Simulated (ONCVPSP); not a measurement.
# Pseudopotential generation for lanthanum: ONCV, LDA (Perdew-Wang 92)

Aim: build the potential from the settings below, then test how well it stands in for the atom: other configurations, scattering, ghost states and the plane-wave cutoff that it needs.

Program: ONCVPSP 4.0.1.1 (patched build). Reference atom: LDA (Perdew-Wang 92), scalar-relativistic, spherical and spin-unpolarised. All values are calculated.

### Step 1. The design

Typed settings, in words:

* element: lanthanum (La, Z = 57)
* type: optimised norm-conserving Vanderbilt (ONCV)
* frozen core: [Kr] 4d10
* valence charge: 11
* reference configuration: 5s2 5p6 5d1 6s1.5 (charge +0.5)
* partial waves: 5s+6s: rc 2.55 bohr, ncon 5, nbas 8, qcut 5.9 1/bohr, 2 projectors; 5p: rc 1.75 bohr, ncon 4, nbas 9, qcut 5.4 1/bohr, 3 projectors, debl 0.5 Ha; 5d: rc 2.70 bohr, ncon 4, nbas 9, qcut 3.6 1/bohr, 2 projectors, debl 4 Ha; f scattering state at 0.19 Ha: rc 2.70 bohr, ncon 4, nbas 8, qcut 4.2 1/bohr, 2 projectors, debl 1.5 Ha
* local potential: polynomial inside 1.70 bohr (lpopt 1, dvloc0 0 Ha)
* core correction: polynomial model core, fcfact 0.35

An earlier all-electron run gives the scale for the radii.

All-electron outer shells of the reference configuration (LDA (PZ), scalar-relativistic, ld1.x):

```
shell  level (eV)  outermost node (bohr)  outermost maximum (bohr)
   5s      -41.88                   0.77                      1.41
   5p      -25.28                   0.83                      1.58
   4f       -7.40                      –                      0.75
   6s       -6.14                   1.85                      3.65
   5d       -5.84                   0.95                      2.21
   6p       -3.41                   2.19                      4.63
```

### Step 2. Generation

File La.dat:

```
# ATOM AND REFERENCE CONFIGURATION
# atsym  z   nc   nv     iexc    psfile
  La 57.00    9    4  -001012      upf
#
#   n    l    f
    1    0    2.00
    2    0    2.00
    2    1    6.00
    3    0    2.00
    3    1    6.00
    3    2   10.00
    4    0    2.00
    4    1    6.00
    4    2   10.00
    5    0    2.00
    5    1    6.00
    5    2    1.00
    6    0    1.50
#
# PSEUDOPOTENTIAL AND OPTIMIZATION
# lmax
    3
#
#   l,   rc,      ep,       ncon, nbas, qcut
    0    2.55    0.00    5    8    5.90
    1    1.75    0.00    4    9    5.40
    2    2.70    0.00    4    9    3.60
    3    2.70    0.19    4    8    4.20
#
# LOCAL POTENTIAL
# lloc, lpopt,  rc(5),   dvloc0
    4    1    1.70    0.00
#
# VANDERBILT-KLEINMAN-BYLANDER PROJECTORs
# l, nproj, debl
    0    2    1.80
    1    3    0.50
    2    2    4.00
    3    2    1.50
#
# MODEL CORE CHARGE
# icmod, fcfact, rcfact
    1    0.35    0.00
#
# LOG DERIVATIVE ANALYSIS
# epsh1, epsh2, depsh
   -3.00    5.00    0.02
#
# OUTPUT GRID
# rlmax, drl
    6.00    0.01
#
# TEST CONFIGURATIONS
# ncnf
    4
# nvcnf
#   n    l    f
    4
    5    0    2.00
    5    1    6.00
    5    2    1.00
    6    0    2.00
#
    4
    5    0    2.00
    5    1    6.00
    5    2    1.00
    6    0    1.00
#
    4
    5    0    2.00
    5    1    6.00
    5    2    1.00
    6    0    0.00
#
    5
    5    0    2.00
    5    1    6.00
    5    2    1.00
    6    0    0.00
    6    1    1.00
#
```

Command:

```bash
$ oncvpsp.x < La.dat > La.out
```

What the program wrote to La.out (without the consistency checks and plot data):

```text
ONCVPSP  (Optimized Norm-Conservinng Vanderbilt PSeudopotential)
scalar-relativistic version 4.0.1.1, modified

#   n    l    f        energy (Ha)
    1    0    2.00    -1.4227509E+03
    2    0    2.00    -2.2661531E+02
    2    1    6.00    -2.0321957E+02
    3    0    2.00    -4.8535479E+01
    3    1    6.00    -4.1063956E+01
    3    2   10.00    -3.0300428E+01
    4    0    2.00    -9.8712787E+00
    4    1    6.00    -7.4393506E+00
    4    2   10.00    -3.9196184E+00
    5    0    2.00    -1.5392587E+00
    5    1    6.00    -9.2910169E-01
    5    2    1.00    -2.1454696E-01
    6    0    1.50    -2.2546818E-01

Reference configufation results
  iterations    24
  all-electron total energy (Ha)   -8.48678125D+03

Begin loop to  construct optimized pseudo wave functions
and semi-local pseudopoentials for all angular momenta

Calculating optimized projector #   1

 for l=   0

    Fraction of norm inside rc  0.957981
    Optimizing pswf for qcut=   5.90 a_B^-1,  ecut=  17.38 Ha
    Residual kinetic energy error=  6.11D-07 Ha

    Energy error per electron        Cutoff
         Ha          eV             Ha
         0.01000     0.27211        8.84
         0.00100     0.02721       11.58
         0.00010     0.00272       13.71
         0.00001     0.00027       15.54

Calculating optimized projector #   2

 for l=   0

    Fraction of norm inside rc  0.088969
    Optimizing pswf for qcut=   5.90 a_B^-1,  ecut=  17.38 Ha
    Residual kinetic energy error=  3.33D-07 Ha

    Energy error per electron        Cutoff
         Ha          eV             Ha
         0.01000     0.27211        6.97
         0.00100     0.02721       10.36
         0.00010     0.00272       12.98
         0.00001     0.00027       15.02

WARNING wellstate: negative energy specified for n= 6 l=  1
WARNING scattering state with energy  0.25000000
WARNING will be used for the first projector

   Wellstate for l =  1  n =  6
     eigenvalue =   0.2500
     asymptotic potential =   0.7500
     half-point radius =  3.8907

   Wellstate for l =  1  n =  7
     eigenvalue =   0.7500
     asymptotic potential =   1.2500
     half-point radius =  5.4245

Calculating optimized projector #   1

 for l=   1

    Fraction of norm inside rc  0.512932
    Optimizing pswf for qcut=   5.40 a_B^-1,  ecut=  14.59 Ha
    Residual kinetic energy error=  3.66D-04 Ha

    Energy error per electron        Cutoff
         Ha          eV             Ha
         0.01000     0.27211        9.32
         0.00100     0.02721       13.13
         0.00010     0.00272       32.94
         0.00001     0.00027       83.75

Calculating optimized projector #   2

 for l=   1

    Fraction of norm inside rc  0.123044
    Optimizing pswf for qcut=   5.40 a_B^-1,  ecut=  14.59 Ha
    Residual kinetic energy error=  2.56D-04 Ha

    Energy error per electron        Cutoff
         Ha          eV             Ha
         0.01000     0.27211        8.22
         0.00100     0.02721       12.59
         0.00010     0.00272       21.77
         0.00001     0.00027      100.61

Calculating optimized projector #   3

 for l=   1

    Fraction of norm inside rc  0.070277
    Optimizing pswf for qcut=   5.40 a_B^-1,  ecut=  14.59 Ha
    Residual kinetic energy error=  2.49D-04 Ha

    Energy error per electron        Cutoff
         Ha          eV             Ha
         0.01000     0.27211        7.51
         0.00100     0.02721       12.36
         0.00010     0.00272       21.91
         0.00001     0.00027       55.32

   Wellstate for l =  2  n =  9
     eigenvalue =   3.7855
     asymptotic potential =   4.2855
     half-point radius =  5.0695

Calculating optimized projector #   1

 for l=   2

    Fraction of norm inside rc  0.515473
    Optimizing pswf for qcut=   3.60 a_B^-1,  ecut=   6.50 Ha
    Residual kinetic energy error=  2.00D-04 Ha

    Energy error per electron        Cutoff
         Ha          eV             Ha
         0.01000     0.27211        4.05
         0.00100     0.02721        5.51
         0.00010     0.00272        7.79
         0.00001     0.00027       33.29

Calculating optimized projector #   2

 for l=   2

    Fraction of norm inside rc  0.133197
    Optimizing pswf for qcut=   3.60 a_B^-1,  ecut=   6.50 Ha
    Residual kinetic energy error=  4.21D-02 Ha

    Energy error per electron        Cutoff
         Ha          eV             Ha
         0.01000     0.27211        7.16
         0.00100     0.02721       12.54
         0.00010     0.00272       44.58
         0.00001     0.00027       53.03

WARNING wellstate: localized bound state found for n= 4 l= 3
WARNING this state with energy -0.27199655
WARNING will be used for the first projector

   Wellstate for l =  3  n =  6
     eigenvalue =   1.2280
     asymptotic potential =   1.7280
     half-point radius =  4.6882

Calculating optimized projector #   1

 for l=   3

    Fraction of norm inside rc  0.965243
    Optimizing pswf for qcut=   4.21 a_B^-1,  ecut=   8.85 Ha
    Residual kinetic energy error=  7.27D-02 Ha

    Energy error per electron        Cutoff
         Ha          eV             Ha
         0.01000     0.27211       29.71
         0.00100     0.02721       37.89
         0.00010     0.00272       49.69
         0.00001     0.00027       77.74

Calculating optimized projector #   2

 for l=   3

    Fraction of norm inside rc  0.335627
    Optimizing pswf for qcut=   4.21 a_B^-1,  ecut=   8.85 Ha
    Residual kinetic energy error=  4.07D-01 Ha

    Energy error per electron        Cutoff
         Ha          eV             Ha
         0.01000     0.27211       41.89
         0.00100     0.02721       48.46
         0.00010     0.00272       61.43
         0.00001     0.00027       88.50

Construct Vanderbilt / Kleinmman-Bylander projectors

B matrix Hermiticity error, ll=   0
   1   2    9.4532E-05

  Orthonormal projector coefficients  6.0453E+00  5.0423E-01

B matrix Hermiticity error, ll=   1
   1   2    1.1630E-04
   1   3   -1.3532E-04
   2   3    2.4273E-05

  Orthonormal projector coefficients -2.0513E+02  4.4619E+00  5.5094E-01

B matrix Hermiticity error, ll=   2
   1   2   -1.1331E-04

  Orthonormal projector coefficients  3.2794E+00  7.4675E-01

B matrix Hermiticity error, ll=   3
   1   2   -1.6499E-04

  Orthonormal projector coefficients -6.1680E+00 -2.8242E+00

Model core correction analysis
  based on d2Exc/dn_idn_j

d2excae - all-electron derivatives

   -2.339675D-02   -2.067638D-02   -9.059126D-03   -1.765927D-03
   -2.067642D-02   -2.023220D-02   -1.086490D-02   -1.855790D-03
   -9.059204D-03   -1.086501D-02   -8.403474D-03   -1.619555D-03
   -1.765975D-03   -1.855849D-03   -1.619689D-03   -5.717227D-04

d2excps - pseudofunction derivatives with no core correction

   -3.358983D-02   -2.705408D-02   -1.081864D-02   -2.901981D-03
   -2.705487D-02   -2.460938D-02   -1.220038D-02   -2.503119D-03
   -1.081900D-02   -1.220060D-02   -8.875471D-03   -1.779000D-03
   -2.902273D-03   -2.503227D-03   -1.779136D-03   -7.063578D-04

rms 2nd derivative error    3.690274E-03

Polynomial model core charge

d2excps - pseudofunction derivatives with core correction

   -2.319768D-02   -2.091660D-02   -9.463829D-03   -1.774807D-03
   -2.091658D-02   -2.075017D-02   -1.127094D-02   -1.881093D-03
   -9.463896D-03   -1.127105D-02   -8.613352D-03   -1.653849D-03
   -1.774847D-03   -1.881152D-03   -1.653983D-03   -5.745677D-04

rms 2nd derivative error    2.655720E-04

Pseudoatom total energy  -31.759792

Diagnostic tests using Vanderbilt-Kleinman-Bylander pseudopotentials
  1 or more projectors used as specified by nproj input data

   l    rcore       rmatch      e in        delta e   norm test  slope test

   0   2.5506367   2.6280795  -1.5392587   0.0000007   1.0001005   1.0000950
   0   2.5506367   2.6280795  -0.2254682   0.0000011   1.0000211   1.0000171

   1   1.7602478   1.8136927  -0.9291017  -0.0000053   1.0000816   1.0001058
   1   1.7602478   1.8136927   0.2500000   0.0000017   1.0002363   1.0002363
   1   1.7602478   1.8136927   0.7500000   0.0000012   1.0002791   1.0002791

   2   2.7078737   2.7900906  -0.2145470   0.0000001   1.0000159   1.0000191
   2   2.7078737   2.7900906   3.7854530   0.0000043   1.0001218   1.0001218

   3   2.7078737   2.7900906  -0.2719965  -0.0000003   1.0001779   1.0001815
   3   2.7078737   2.7900906   1.2280034   0.0000061   1.0000883   1.0000883

 Testing for bound ghosts
   n   l    E NL Schr. Eq   E Basis Diag.   E Cutoff

   1   0       -1.539258       -1.539258     40.70
   2   0       -0.225467       -0.213853     40.70

       1                     -128.346258    161.08  WARNING - GHOST(-)
   2   1       -0.929107       -0.928463    161.08

   3   2       -0.214547       -0.213232     60.37

   4   3       -0.271997       -0.271883     53.18

 Testing for highly-localized positive-energy ghosts
       l    <radius>/rc     E Basis Diag.   E Cutoff

       0        0.933254        3.806620     40.70  WARNING - GHOST(+)

       1        0.694523       26.534385    161.08  WARNING - GHOST(+)

       1        0.772986       47.407296    161.08  WARNING - GHOST(+)

Test configuration 0

   n   l     f        eae           eps        diff
   1   0  2.0000-1422.75086950
   2   0  2.0000 -226.61531166
   2   1  6.0000 -203.21956511
   3   0  2.0000  -48.53547863
   3   1  6.0000  -41.06395649
   3   2 10.0000  -30.30042805
   4   0  2.0000   -9.87127865
   4   1  6.0000   -7.43935056
   4   2 10.0000   -3.91961843
   5   0  2.0000   -1.53925873   -1.53925800    7.38D-07
   5   1  6.0000   -0.92910169   -0.92910696   -5.26D-06
   5   2  1.0000   -0.21454696   -0.21454683    1.31D-07
   6   0  1.5000   -0.22546818   -0.22546707    1.11D-06

    Total energies and differences
      AE_ref= -8.48678125D+03  AE_tst= -8.48678125D+03  dif=  0.00D+00
      PS_ref= -3.17597922D+01  PS_tst= -3.17597922D+01  dif= -1.42D-14
      PSP excitation error=  1.42D-14

Test configuration 1

   n   l     f        eae           eps        diff
   1   0  2.0000-1422.64643544
   2   0  2.0000 -226.51120768
   2   1  6.0000 -203.11544790
   3   0  2.0000  -48.43135200
   3   1  6.0000  -40.95983079
   3   2 10.0000  -30.19632039
   4   0  2.0000   -9.76725850
   4   1  6.0000   -7.33535285
   4   2 10.0000   -3.81567824
   5   0  2.0000   -1.43585263   -1.43573662    1.16D-04
   5   1  6.0000   -0.82606748   -0.82603858    2.89D-05
   5   2  1.0000   -0.11774910   -0.11776801   -1.89D-05
   6   0  2.0000   -0.14012889   -0.14012135    7.54D-06

    Total energies and differences
      AE_ref= -8.48678125D+03  AE_tst= -8.48687239D+03  dif= -9.11D-02
      PS_ref= -3.17597922D+01  PS_tst= -3.18509385D+01  dif= -9.11D-02
      PSP excitation error=  1.19D-05

Test configuration 2

   n   l     f        eae           eps        diff
   1   0  2.0000-1422.86569112
   2   0  2.0000 -226.72973320
   2   1  6.0000 -203.33400137
   3   0  2.0000  -48.64989461
   3   1  6.0000  -41.17837119
   3   2 10.0000  -30.41482674
   4   0  2.0000   -9.98548351
   4   1  6.0000   -7.55351775
   4   2 10.0000   -4.03369482
   5   0  2.0000   -1.65234494   -1.65249566   -1.51D-04
   5   1  6.0000   -1.04149987   -1.04155130   -5.14D-05
   5   2  1.0000   -0.31919522   -0.31917053    2.47D-05
   6   0  1.0000   -0.31597326   -0.31598737   -1.41D-05

    Total energies and differences
      AE_ref= -8.48678125D+03  AE_tst= -8.48664609D+03  dif=  1.35D-01
      PS_ref= -3.17597922D+01  PS_tst= -3.16246088D+01  dif=  1.35D-01
      PSP excitation error= -2.31D-05

Test configuration 3

   n   l     f        eae           eps        diff
   1   0  2.0000-1423.12150681
   2   0  2.0000 -226.98449217
   2   1  6.0000 -203.58879519
   3   0  2.0000  -48.90456942
   3   1  6.0000  -41.43304208
   3   2 10.0000  -30.66946812
   4   0  2.0000  -10.23942018
   4   1  6.0000   -7.80733226
   4   2 10.0000   -4.28722561
   5   0  2.0000   -1.90249656   -1.90308926   -5.93D-04
   5   1  6.0000   -1.28919513   -1.28939386   -1.99D-04
   5   2  1.0000   -0.54617295   -0.54608479    8.82D-05

    Total energies and differences
      AE_ref= -8.48678125D+03  AE_tst= -8.48623645D+03  dif=  5.45D-01
      PS_ref= -3.17597922D+01  PS_tst= -3.12148655D+01  dif=  5.45D-01
      PSP excitation error= -1.26D-04

Test configuration 4

   n   l     f        eae           eps        diff
   1   0  2.0000-1422.90515181
   2   0  2.0000 -226.76915553
   2   1  6.0000 -203.37335338
   3   0  2.0000  -48.68951950
   3   1  6.0000  -41.21798243
   3   2 10.0000  -30.45442701
   4   0  2.0000  -10.02498815
   4   1  6.0000   -7.59297997
   4   2 10.0000   -4.07306839
   5   0  2.0000   -1.69072468   -1.69111721   -3.93D-04
   5   1  6.0000   -1.07879157   -1.07892305   -1.31D-04
   5   2  1.0000   -0.34926519   -0.34920891    5.63D-05
   6   1  1.0000   -0.22414257   -0.22415698   -1.44D-05

    Total energies and differences
      AE_ref= -8.48678125D+03  AE_tst= -8.48653369D+03  dif=  2.48D-01
      PS_ref= -3.17597922D+01  PS_tst= -3.15121906D+01  dif=  2.48D-01
      PSP excitation error= -4.03D-05
```

Run time: 8.4 s. Hardware: 1 thread of Neoverse-N1, shared host.

The projector energies used in the p channel were -0.929, 0.250, 0.750 Ha; the program set a typed value aside. The projector energies used in the f channel were -0.272, 1.228 Ha; the program set a typed value aside.

All-electron and pseudo partial waves u(r) = r·R(r), from the program's wave files:

```tsv
r (bohr)	5s AE	5s PS
0.135	0.0838	0.0160
0.270	0.2293	0.0511
0.405	-0.3367	0.1189
0.540	-0.5146	0.2237
0.675	-0.2793	0.3594
0.810	0.1089	0.5113
0.945	0.4705	0.6600
1.080	0.7333	0.7862
1.215	0.8874	0.8751
1.350	0.9501	0.9193
1.485	0.9454	0.9188
1.620	0.8964	0.8802
1.755	0.8214	0.8140
1.890	0.7340	0.7316
2.025	0.6435	0.6430
2.160	0.5559	0.5559
2.295	0.4746	0.4746
2.430	0.4014	0.4014
2.565	0.3369	0.3369
2.700	0.2810	0.2809
2.835	0.2331	0.2331
2.970	0.1925	0.1925
3.105	0.1584	0.1584
3.240	0.1299	0.1299
3.375	0.1062	0.1062
3.510	0.0867	0.0867
```

Densities times 4π (e/bohr³); a dash where the program caps the true core:

```tsv
r (bohr)	pseudo valence	true core	model core
0.135	0.04301	–	42.97
0.405	0.3746	–	39.55
0.675	1.324	–	27.77
0.945	2.605	17.54	12.64
1.215	3.26	3.259	3.218
1.485	2.887	0.5725	0.5725
1.755	1.925	0.101	0.101
2.025	1.106	0.01819	0.01819
2.295	0.6062	0.003341	0.003341
2.565	0.3384	0.0006239	0.0006239
2.835	0.2005	0.0001183	0.0001183
3.105	0.1282	2.273e-05	2.273e-05
3.375	0.08784	4.411e-06	4.411e-06
```

### Step 3. Transferability, from the output's test configurations

Excitation and ionisation energies from 5s2 5p6 5d1 6s1.5, with the error of the potential.

```tsv
valence configuration	charge	ΔE all-electron (eV)	error AE − PS (meV)
5s2 5p6 5d1 6s2	0	-2.480	+0.3
5s2 5p6 5d1 6s1	+1	3.678	-0.6
5s2 5p6 5d1 6s0	+2	14.825	-3.4
5s2 5p6 5d1 6s0 6p1	+1	6.736	-1.1
```

### Step 4. Does it scatter like the atom?

Taken from the files of the generation run. The phase is arctan(r·R′/R) of the radial function R, unwrapped, with energies in Ha. A pole is an energy at which the radial function vanishes at the test radius. The pseudo phase is shifted by a multiple of π to meet the all-electron one at the reference energy. Levels narrower than the energy grid can be missing from the poles. The last column is the largest difference on the grid between −0.5 and +0.5 Ha.

| channel | radius (bohr) | reference (Ha) | poles AE | poles PS | window around the reference with phases within 0.05 rad (Ha) | largest difference near zero (rad) |
| --- | --- | --- | --- | --- | --- | --- |
| s | 2.58 | -0.23 | -1.37, 2.58 | -1.37, 2.53, 4.12 | below 3.5 | 0.001 |
| p | 1.78 | -0.93 | 1.30 | 1.30 | below 4.5 | 0.000 |
| d | 2.74 | -0.21 | 0.42, 3.93 | 0.42, 3.93 | the whole range | 0.000 |
| f | 2.74 | -0.27 | -0.22, 1.89 | -0.22, 1.92 | below 2.5 | 0.008 |

Phases (rad) along the scan:

```tsv
E (Ha)	f AE	f PS	s AE	s PS
-2.98	1.399	1.397	1.323	1.323
-2.54	1.383	1.381	1.264	1.264
-2.10	1.361	1.359	1.104	1.104
-1.66	1.331	1.329	-0.864	-0.864
-1.22	1.282	1.280	-1.668	-1.668
-0.78	1.182	1.179	-1.838	-1.838
-0.34	-0.103	-0.105	-2.053	-2.053
0.10	-2.089	-2.087	-2.683	-2.683
0.54	-3.268	-3.252	-3.955	-3.956
0.98	-4.337	-4.336	-4.397	-4.398
1.42	-4.588	-4.588	-4.551	-4.552
1.86	-4.706	-4.700	-4.631	-4.633
2.30	-4.805	-4.782	-4.684	-4.688
2.74	-4.960	-4.867	-4.728	-4.734
3.18	-5.668	-5.000	-4.769	-4.787
3.62	-7.411	-5.328	-4.819	-4.906
4.06	-7.674	-6.508	-4.892	-7.811
4.50	-7.763	-7.348	-5.045	-7.997
4.94	-7.814	-7.572	-5.667	-8.213
```

### Step 5. Plane-wave cutoff and ghosts

Read off the output, the cutoffs (Ha) at which the residual kinetic energy of the hardest occupied pseudo-wave falls to 1 and 0.1 mHa per electron: 13 Ha and 33 Ha.

The program's own ghost test: GHOST(-) flagged for p at -3492.5 eV; GHOST(+) flagged for s at 103.6 eV, p at 722.0 eV, p at 1290.0 eV.

Cutoff (Ha) at which the first wave of each channel reaches a given error (Ha per electron):

```tsv
error	s	p	d	f
1.0e-02	8.8	9.3	4.1	29.7
3.2e-03	10.3	11.3	4.8	34.8
1.0e-03	11.6	13.1	5.5	37.9
3.2e-04	12.8	15.0	6.4	41.0
1.0e-04	13.7	32.9	7.8	49.7
3.2e-05	14.7	72.5	15.5	62.6
1.0e-05	15.5	83.8	33.3	77.7
```

### Step 6. What came out

```
                                                quantity                                            value
  cutoffs for 1 and 0.1 mHa per electron, occupied waves                                  13 Ha and 33 Ha
                                            bound ghosts                                 p at -3492.48 eV
                                          GHOST(+) flags           s at 104 eV, p at 722 eV, p at 1290 eV
                            largest test error (AE − PS)                    -3.4 meV, for 5s2 5p6 5d1 6s0
largest phase difference near zero energy, channels read                                        0.008 rad
 rms error of d²Exc/dn², without and with the model core                                3.69 and 0.27 mHa
                 projector energies reset by the program  p: -0.929, 0.250, 0.750 Ha; f: -0.272, 1.228 Ha
```

In words: A bound ghost (p) makes it unfit for use: electrons can fall into a state that the atom doesn't have. The worst unpolarised test, 5s2 5p6 5d1 6s0, is off by 3.4 meV on 14.8 eV; by total energies transferability rates as very good. Atomic tests can pass in spite of a ghost, since they solve only for the levels asked. The potential is soft on the atom at that tolerance: the looser tolerance needs 13 Ha. The tighter tolerance needs 33 Ha, and converged work needs a cutoff nearer that. That counts occupied waves only; other projectors can need more. Near zero energy the phases of the channels with partial waves agree within 0.008 rad. The program also flags highly localised states, GHOST(+) (s, p). All of this concerns the isolated atom, not yet a solid.
